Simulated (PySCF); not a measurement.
# CrH6O3 (+3): ligand-field states

Aim: compute the ligand-field states of CrH6O3 (+3).

Programs: PySCF 2.14.0, with routines of our own; each step states its level. All values are computed. Atoms count from 0.

### 1 The starting structure

10 atoms, charge 3, states of the metal's open shell are computed; geometry from: model geometry, bond lengths from ionic radii.

### 2 Ligand-field states: state-averaged CASSCF

What the job is given:

```
{"job": {"kind": "lf", "basis": {"metal": "x2c-TZVPall", "ligand": "x2c-SVPall"}, "nevpt": true}, "charge": 3, "metal": "Cr", "open_shell": "d3"}
Cr     0.000000     0.000000     0.000000
O      1.795000     0.000000     0.000000
H      2.370000     0.775000     0.000000
H      2.370000    -0.775000     0.000000
O     -0.897500     1.554516     0.000000
H     -1.856170     1.664980     0.000000
H     -0.513830     2.439980     0.000000
O     -0.897500    -1.554516     0.000000
H     -0.513830    -2.439980     0.000000
H     -1.856170    -1.664980     0.000000
```

Level: state-averaged CASSCF of the metal d shell, SC-NEVPT2 on the averaged canonical orbitals, state-interaction spin-orbit coupling.

Started as:

```
$ OMP_NUM_THREADS=1 python lf_run.py task.json out
```

This one command runs all jobs of the session in turn.

Output:

```text
basis functions 120, electrons 51, active (3e, 5o)
stage 1: DIIS on the effective Fock matrix, level shift 0.30
cycle   1  E = -1273.2957327977  dE = -1.273e+03  max|g| = 1.863e+00
cycle   2  E = -1275.5735884453  dE = -2.278e+00  max|g| = 1.499e+00
cycle   3  E = -1274.3192697785  dE =  1.254e+00  max|g| = 1.578e+00
cycle   4  E = -1276.1375788268  dE = -1.818e+00  max|g| = 3.222e-01
cycle   5  E = -1275.3767104916  dE =  7.609e-01  max|g| = 1.393e+00
cycle   6  E = -1275.1411117292  dE =  2.356e-01  max|g| = 1.550e+00
cycle   7  E = -1274.8335595454  dE =  3.076e-01  max|g| = 1.718e+00
cycle   8  E = -1274.6315308388  dE =  2.020e-01  max|g| = 1.813e+00
cycle   9  E = -1274.5702698997  dE =  6.126e-02  max|g| = 1.832e+00
cycle  10  E = -1273.3384048563  dE =  1.232e+00  max|g| = 2.229e+00
cycle  11  E = -1272.7142021140  dE =  6.242e-01  max|g| = 2.461e+00
cycle  12  E = -1274.5639746637  dE = -1.850e+00  max|g| = 1.797e+00
cycle  13  E = -1274.9866042292  dE = -4.226e-01  max|g| = 1.624e+00
cycle  14  E = -1275.9861440863  dE = -9.995e-01  max|g| = 7.527e-01
cycle  15  E = -1276.3001917321  dE = -3.140e-01  max|g| = 8.779e-02
stage 2: quasi-Newton rotations from the point of smallest gradient
cycle  17  E = -1276.3048546078  dE = -4.663e-03  max|g| = 7.520e-02
cycle  18  E = -1276.3098823699  dE = -5.028e-03  max|g| = 3.440e-03
cycle  19  E = -1276.3099142248  dE = -3.185e-05  max|g| = 1.048e-03
cycle  20  E = -1276.3099173883  dE = -3.164e-06  max|g| = 4.889e-04
cycle  21  E = -1276.3099175530  dE = -1.647e-07  max|g| = 9.688e-05
cycle  22  E = -1276.3099175672  dE = -1.420e-08  max|g| = 1.780e-05
cycle  23  E = -1276.3099175682  dE = -1.063e-09  max|g| = 7.601e-06
converged average energy = -1276.3099175682

 mult deg   label        CASSCF/cm-1   NEVPT2/cm-1
   4   1   4A2'                0.0           0.0
   4   1   4A1''            -212.2         668.1
   4   1   4A2''             149.4         893.5
   4   2   4E'                52.0        2083.1
   4   2   4E''             2215.2        3127.9
   4   1   4A2'            14177.4       12853.9
   2   2   2E''            13868.5       13891.1
   2   1   2A1'            14326.4       14083.9
   2   1   2A2'            14903.3       14233.6
   2   2   2E''            16083.4       14954.5
   2   2   2E'             15939.9       15362.7
   2   1   2A2''           16747.5       16111.3
   2   1   2A1''           16909.3       16210.4
   2   2   2E'             16999.6       16239.1
   2   2   2E''            18988.9       17183.7
   2   2   2E'             17440.8       17442.5
   2   2   2E'             21257.5       19110.9
   4   2   4E''            21017.8       19746.5
   2   1   2A1''           21910.8       21222.1
   2   1   2A2''           22320.0       21689.3
   2   1   2A2'            22877.5       21906.2
   2   2   2E''            26125.1       23545.1
   2   1   2A1'            27198.5       24508.3
   2   2   2E'             27331.6       26383.8
   2   2   2E''            29085.6       29207.0
   2   2   2E'             37479.5       34026.6
   2   1   2A2'            38244.5       34579.0
   2   2   2E''            38109.4       34941.2
   2   1   2A1''           40276.0       36995.5
   2   1   2A2''           41255.3       37592.0
   2   1   2A1'            53134.6       45709.5
   2   2   2E''            56765.8       49658.1
   2   2   2E'             66328.5       59383.1

spin-orbit levels / cm-1
      0.00  x2  4A2' 0.99
     16.01  x2  4A2' 0.99
    418.58  x2  4A1'' 0.64 4A2'' 0.35
    627.62  x2  4A1'' 0.82 4A2'' 0.16
    957.26  x2  4A2'' 0.82 4A1'' 0.16
   1184.52  x2  4A2'' 0.64 4A1'' 0.36
   1850.29  x2  4E' 0.97
   2007.39  x2  4E' 0.94 4E'' 0.04
   2175.96  x2  4E' 0.94 4E'' 0.04
   2364.35  x2  4E' 0.98
   3068.51  x2  4E'' 1.00
   3182.57  x2  4E'' 0.96
   3262.32  x2  4E'' 0.95 4E' 0.04
   3309.64  x2  4E'' 0.96 4E' 0.04
  12868.15  x2  4A2' 0.99
  12877.66  x2  4A2' 0.99
  13786.75  x2  2E'' 0.98
  13813.73  x2  2E'' 0.58 2A1' 0.42
  14019.73  x2  2A2' 0.55 2A1' 0.20 2E'' 0.15
  14523.33  x2  2A2' 0.39 2A1' 0.35 2E'' 0.25
  14928.32  x2  2E'' 0.90 2A2' 0.06
  14986.03  x2  2E'' 0.69 2E' 0.31
  15407.67  x2  2E' 0.97
  15535.82  x2  2E' 0.66 2E'' 0.31
  15944.91  x2  2A2'' 0.55 2A1'' 0.33 2E' 0.10
  16231.23  x2  2E' 0.93
  16388.83  x2  2E' 0.63 2A1'' 0.33
  16414.42  x2  2A2'' 0.43 2A1'' 0.33 2E' 0.23
  17107.51  x2  2E'' 0.91 2E' 0.05
  17279.54  x2  2E'' 0.99
```

It took 6.6 s on 1 thread of Intel Xeon Platinum 8488C, shared host; peak memory 0.28 GiB.

Key values:

| quantity | value |
| --- | --- |
| spin-orbit constant ζ | 245 cm⁻¹ |

Powder susceptibility:

| T (K) | χT (cm³ K/mol) | μ(eff) |
| --- | --- | --- |
| 2 | 1.031 | 2.87 |
| 5 | 1.186 | 3.08 |
| 10 | 1.375 | 3.32 |
| 20 | 1.524 | 3.49 |
| 30 | 1.573 | 3.55 |
| 50 | 1.612 | 3.59 |
| 75 | 1.634 | 3.62 |
| 100 | 1.648 | 3.63 |
| 150 | 1.663 | 3.65 |
| 200 | 1.670 | 3.65 |
| 250 | 1.675 | 3.66 |
| 300 | 1.684 | 3.67 |

### 3 Ligand-field states: state-averaged CASSCF (pyramidal angle at 95°)

What the job is given:

```
{"job": {"kind": "lf", "basis": {"metal": "x2c-TZVPall", "ligand": "x2c-SVPall"}, "nevpt": true, "reuse": true}, "charge": 3, "metal": "Cr", "open_shell": "d3"}
Cr     0.000000     0.000000     0.000000
O      1.788169     0.000000    -0.156445
H      2.360981     0.775000    -0.206559
H      2.360981    -0.775000    -0.206559
O     -0.894085     1.548600    -0.156445
H     -1.851660     1.657170    -0.206559
H     -0.509321     2.432170    -0.206559
O     -0.894085    -1.548600    -0.156445
H     -0.509321    -2.432170    -0.206559
H     -1.851660    -1.657170    -0.206559
```

Method: state-averaged CASSCF of the metal d shell, SC-NEVPT2 on the averaged canonical orbitals, state-interaction spin-orbit coupling.

Output:

```text
basis functions 120, electrons 51, active (3e, 5o)
start from the orbitals of the previous structure
stage 1: DIIS on the effective Fock matrix, level shift 0.30
cycle   1  E = -1275.4881662494  dE = -1.275e+03  max|g| = 1.282e+00
cycle   2  E = -1276.2394103719  dE = -7.512e-01  max|g| = 2.585e-01
cycle   3  E = -1276.2994181682  dE = -6.001e-02  max|g| = 8.256e-02
cycle   4  E = -1276.3038325037  dE = -4.414e-03  max|g| = 5.447e-02
cycle   5  E = -1276.3058285286  dE = -1.996e-03  max|g| = 6.272e-02
cycle   6  E = -1276.3089306032  dE = -3.102e-03  max|g| = 1.938e-02
cycle   7  E = -1276.3091767549  dE = -2.462e-04  max|g| = 1.467e-02
cycle   8  E = -1276.3093300814  dE = -1.533e-04  max|g| = 7.926e-03
cycle   9  E = -1276.3093635990  dE = -3.352e-05  max|g| = 8.846e-03
cycle  10  E = -1276.3093661856  dE = -2.587e-06  max|g| = 7.631e-03
cycle  11  E = -1276.3093570897  dE =  9.096e-06  max|g| = 7.579e-03
cycle  12  E = -1276.3093448364  dE =  1.225e-05  max|g| = 7.592e-03
cycle  13  E = -1276.3093286026  dE =  1.623e-05  max|g| = 8.873e-03
cycle  14  E = -1276.3093059555  dE =  2.265e-05  max|g| = 1.072e-02
cycle  15  E = -1276.3092696844  dE =  3.627e-05  max|g| = 1.279e-02
cycle  16  E = -1276.3092138668  dE =  5.582e-05  max|g| = 1.531e-02
cycle  17  E = -1276.3091234015  dE =  9.047e-05  max|g| = 1.871e-02
cycle  18  E = -1276.3089684294  dE =  1.550e-04  max|g| = 2.326e-02
cycle  19  E = -1276.3086922846  dE =  2.761e-04  max|g| = 2.887e-02
cycle  20  E = -1276.3083741082  dE =  3.182e-04  max|g| = 3.473e-02
cycle  21  E = -1276.3079649325  dE =  4.092e-04  max|g| = 4.051e-02
stage 2: quasi-Newton rotations from the point of smallest gradient
cycle  23  E = -1276.3094028729  dE = -4.578e-05  max|g| = 2.594e-03
cycle  24  E = -1276.3094112784  dE = -8.406e-06  max|g| = 1.420e-03
cycle  25  E = -1276.3094124239  dE = -1.145e-06  max|g| = 1.852e-04
cycle  26  E = -1276.3094124697  dE = -4.577e-08  max|g| = 4.313e-05
cycle  27  E = -1276.3094124723  dE = -2.624e-09  max|g| = 1.626e-05
cycle  28  E = -1276.3094124726  dE = -3.138e-10  max|g| = 4.332e-06
converged average energy = -1276.3094124726

 mult deg   label        CASSCF/cm-1   NEVPT2/cm-1
   4   1   4A2                 0.0           0.0
   4   1   4A1              2782.0        3198.0
   4   2   4E               2630.0        4190.2
   4   1   4A2              5231.0        5475.1
   4   2   4E               4990.3        5630.7
   4   1   4A2             16667.9       14992.1
   2   1   2A2             16365.9       15167.5
   2   2   2E              15729.8       15202.5
   2   2   2E              17365.2       15948.3
   2   1   2A1             17023.6       16404.4
   2   2   2E              19493.1       17702.8
   2   1   2A1             19384.8       18415.8
   2   2   2E              19318.5       18670.8
   2   1   2A2             20866.3       20035.0
   2   2   2E              20889.6       20447.5
   2   2   2E              22191.7       20536.2
   2   2   2E              23831.5       21352.6
   4   2   4E              23589.6       21957.2
   2   1   2A2             24274.6       23215.3
   2   1   2A1             24682.9       23575.5
   2   1   2A2             25863.0       24513.8
   2   2   2E              28922.1       26052.9
   2   1   2A1             29947.5       27023.5
   2   2   2E              29999.7       28746.4
   2   2   2E              31900.0       31623.6
   2   2   2E              40261.2       36451.1
   2   1   2A2             40741.3       36740.8
   2   2   2E              40708.2       37197.8
   2   1   2A2             42898.3       39261.0
   2   1   2A1             43620.9       39536.0
   2   1   2A1             56154.7       48474.6
   2   2   2E              59468.7       52002.3
   2   2   2E              68742.3       61434.3

spin-orbit levels / cm-1
      0.00  x2  4A2 0.99
     15.36  x2  4A2 1.00
   3200.33  x2  4A1 0.97
   3206.25  x2  4A1 0.96
   3982.58  x2  4E 0.98
   4128.38  x2  4E 0.95
   4275.19  x2  4E 0.96
   4429.29  x2  4E 0.98
   5301.67  x2  4A2 0.60 4E 0.39
   5436.14  x2  4A2 0.75 4E 0.23
   5623.35  x2  4E 0.97
   5774.88  x2  4E 0.96
   5822.55  x2  4E 0.74 4A2 0.24
   5843.91  x2  4E 0.63 4A2 0.36
  14999.81  x2  4A2 0.96
  15012.24  x2  4A2 0.99
  15104.44  x2  2E 0.95
  15137.56  x2  2A2 0.86 2E 0.10 2E 0.03
  15298.23  x2  2E 0.85 2A2 0.08 2A1 0.06
  15909.22  x2  2E 0.96 2A2 0.03
  16063.39  x2  2E 0.96
  16516.38  x2  2A1 0.93 2E 0.05
  17740.27  x2  2E 0.97
  17756.20  x2  2E 0.95
  18437.81  x2  2A1 0.93 2E 0.05
  18663.90  x2  2E 0.93 2A1 0.04
  18779.31  x2  2E 0.97
  20093.59  x2  2A2 0.98
  20331.84  x2  2E 0.62 2E 0.25 2E 0.11
  20397.20  x2  2E 0.77 2E 0.21
```

It took 5.3 s on 1 thread of Intel Xeon Platinum 8488C, shared host; peak memory 0.28 GiB.

From this job:

| quantity | value |
| --- | --- |
| spin-orbit constant ζ | 245 cm⁻¹ |

Powder susceptibility:

| T (K) | χT (cm³ K/mol) | μ(eff) |
| --- | --- | --- |
| 2 | 1.033 | 2.87 |
| 20 | 1.561 | 3.53 |
| 100 | 1.668 | 3.65 |
| 300 | 1.744 | 3.73 |

### 4 Ligand-field states: state-averaged CASSCF (pyramidal angle at 100°)

What the job is given:

```
{"job": {"kind": "lf", "basis": {"metal": "x2c-TZVPall", "ligand": "x2c-SVPall"}, "nevpt": true, "reuse": true}, "charge": 3, "metal": "Cr", "open_shell": "d3"}
Cr     0.000000     0.000000     0.000000
O      1.767730     0.000000    -0.311698
H      2.333994     0.775000    -0.411546
H      2.333994    -0.775000    -0.411546
O     -0.883865     1.530899    -0.311698
H     -1.838167     1.633798    -0.411546
H     -0.495827     2.408798    -0.411546
O     -0.883865    -1.530899    -0.311698
H     -0.495827    -2.408798    -0.411546
H     -1.838167    -1.633798    -0.411546
```

Level: state-averaged CASSCF of the metal d shell, SC-NEVPT2 on the averaged canonical orbitals, state-interaction spin-orbit coupling.

Output:

```text
basis functions 120, electrons 51, active (3e, 5o)
start from the orbitals of the previous structure
stage 1: DIIS on the effective Fock matrix, level shift 0.30
cycle   1  E = -1275.5061671447  dE = -1.276e+03  max|g| = 1.254e+00
cycle   2  E = -1276.2391623145  dE = -7.330e-01  max|g| = 2.522e-01
cycle   3  E = -1276.2981015209  dE = -5.894e-02  max|g| = 8.645e-02
cycle   4  E = -1276.3026648538  dE = -4.563e-03  max|g| = 5.280e-02
cycle   5  E = -1276.3048431247  dE = -2.178e-03  max|g| = 5.494e-02
cycle   6  E = -1276.3075989264  dE = -2.756e-03  max|g| = 1.421e-02
cycle   7  E = -1276.3077949066  dE = -1.960e-04  max|g| = 9.505e-03
cycle   8  E = -1276.3079019395  dE = -1.070e-04  max|g| = 4.238e-03
cycle   9  E = -1276.3079222263  dE = -2.029e-05  max|g| = 5.524e-03
cycle  10  E = -1276.3079272379  dE = -5.012e-06  max|g| = 4.117e-03
cycle  11  E = -1276.3079252399  dE =  1.998e-06  max|g| = 3.758e-03
cycle  12  E = -1276.3079218256  dE =  3.414e-06  max|g| = 4.253e-03
cycle  13  E = -1276.3079195420  dE =  2.284e-06  max|g| = 4.872e-03
cycle  14  E = -1276.3079173839  dE =  2.158e-06  max|g| = 5.281e-03
cycle  15  E = -1276.3079145281  dE =  2.856e-06  max|g| = 5.717e-03
cycle  16  E = -1276.3079116073  dE =  2.921e-06  max|g| = 6.048e-03
cycle  17  E = -1276.3079100488  dE =  1.558e-06  max|g| = 6.273e-03
cycle  18  E = -1276.3079025113  dE =  7.537e-06  max|g| = 6.865e-03
cycle  19  E = -1276.3078934332  dE =  9.078e-06  max|g| = 6.265e-03
cycle  20  E = -1276.3078630714  dE =  3.036e-05  max|g| = 7.665e-03
cycle  21  E = -1276.3078238783  dE =  3.919e-05  max|g| = 1.041e-02
cycle  22  E = -1276.3077610146  dE =  6.286e-05  max|g| = 1.407e-02
cycle  23  E = -1276.3076432368  dE =  1.178e-04  max|g| = 1.984e-02
cycle  24  E = -1276.3074399167  dE =  2.033e-04  max|g| = 2.725e-02
cycle  25  E = -1276.3070916383  dE =  3.483e-04  max|g| = 3.782e-02
cycle  26  E = -1276.3065701330  dE =  5.215e-04  max|g| = 4.893e-02
stage 2: quasi-Newton rotations from the point of smallest gradient
cycle  28  E = -1276.3079396159  dE = -1.438e-05  max|g| = 1.482e-03
cycle  29  E = -1276.3079422762  dE = -2.660e-06  max|g| = 7.748e-04
cycle  30  E = -1276.3079426431  dE = -3.669e-07  max|g| = 9.389e-05
cycle  31  E = -1276.3079426563  dE = -1.320e-08  max|g| = 2.219e-05
cycle  32  E = -1276.3079426571  dE = -7.972e-10  max|g| = 8.742e-06
converged average energy = -1276.3079426571

 mult deg   label        CASSCF/cm-1   NEVPT2/cm-1
   4   1   4A2                 0.0           0.0
   4   1   4A1              5077.5        5643.1
   4   2   4E               4783.5        6171.3
   4   2   4E               7675.7        8539.9
   4   1   4A2             10309.4       10935.6
   2   2   2E              16517.0       15649.8
   2   1   2A2             17059.6       15772.5
   2   2   2E              18407.9       16904.0
   4   1   4A2             18580.0       16945.1
   2   1   2A1             19485.4       18876.4
   2   2   2E              20974.0       19497.0
   2   1   2A1             21705.3       20874.4
   2   2   2E              22167.9       21224.1
   2   2   2E              26117.2       23804.0
   4   2   4E              25703.4       24130.0
   2   2   2E              24774.0       24186.4
   2   2   2E              25256.6       24199.3
   2   1   2A2             25009.2       24461.0
   2   1   2A1             26227.9       24928.1
   2   1   2A2             26295.0       25339.6
   2   1   2A2             28848.9       27521.5
   2   2   2E              31663.9       29182.3
   2   1   2A1             32540.8       29958.3
   2   2   2E              32435.0       31411.8
   2   2   2E              34813.7       34406.0
   2   1   2A2             42659.0       38775.0
   2   2   2E              42796.8       39237.0
   2   2   2E              43074.4       39497.4
   2   1   2A1             45224.2       41075.9
   2   1   2A2             45162.5       41602.1
   2   1   2A1             59494.7       52117.6
   2   2   2E              61977.8       54584.7
   2   2   2E              70411.9       63155.8

spin-orbit levels / cm-1
      0.00  x2  4A2 1.00
      8.67  x2  4A2 1.00
   5620.06  x2  4A1 0.94 4E 0.06
   5636.00  x2  4A1 0.95 4E 0.04
   6014.44  x2  4E 0.99
   6139.35  x2  4E 0.94 4A1 0.05
   6244.93  x2  4E 0.96
   6348.55  x2  4E 0.96 4A1 0.03
   8515.10  x2  4E 0.98
   8558.53  x2  4E 0.99
   8581.34  x2  4E 0.98
   8616.68  x2  4E 0.98
  10971.86  x2  4A2 0.99
  10984.31  x2  4A2 0.99
  15581.44  x2  2E 0.98
  15719.84  x2  2E 0.85 2A2 0.15
  15784.04  x2  2A2 0.84 2E 0.14
  16829.86  x2  2E 0.81 4A2 0.17
  16873.97  x2  4A2 0.65 2E 0.34
  16982.30  x2  4A2 0.83 2E 0.17
  17087.42  x2  2E 0.64 4A2 0.34
  18929.61  x2  2A1 0.98
  19478.88  x2  2E 0.98
  19564.49  x2  2E 0.99
  20889.97  x2  2A1 0.96 2E 0.03
  21157.44  x2  2E 0.96 2A1 0.03
  21371.73  x2  2E 0.99
  23558.78  x2  2E 0.71 2E 0.22 4E 0.04
  23867.75  x2  2E 0.72 4E 0.21 2E 0.04
  23935.44  x2  4E 0.55 2E 0.16 2E 0.16
```

It took 5.7 s on 1 thread of Intel Xeon Platinum 8488C, shared host; peak memory 0.3 GiB.

From this job:

| quantity | value |
| --- | --- |
| spin-orbit constant ζ | 246 cm⁻¹ |

Powder susceptibility:

| T (K) | χT (cm³ K/mol) | μ(eff) |
| --- | --- | --- |
| 2 | 1.222 | 3.13 |
| 20 | 1.698 | 3.68 |
| 100 | 1.742 | 3.73 |
| 300 | 1.790 | 3.78 |

(Part 1 of 2 ends here.)
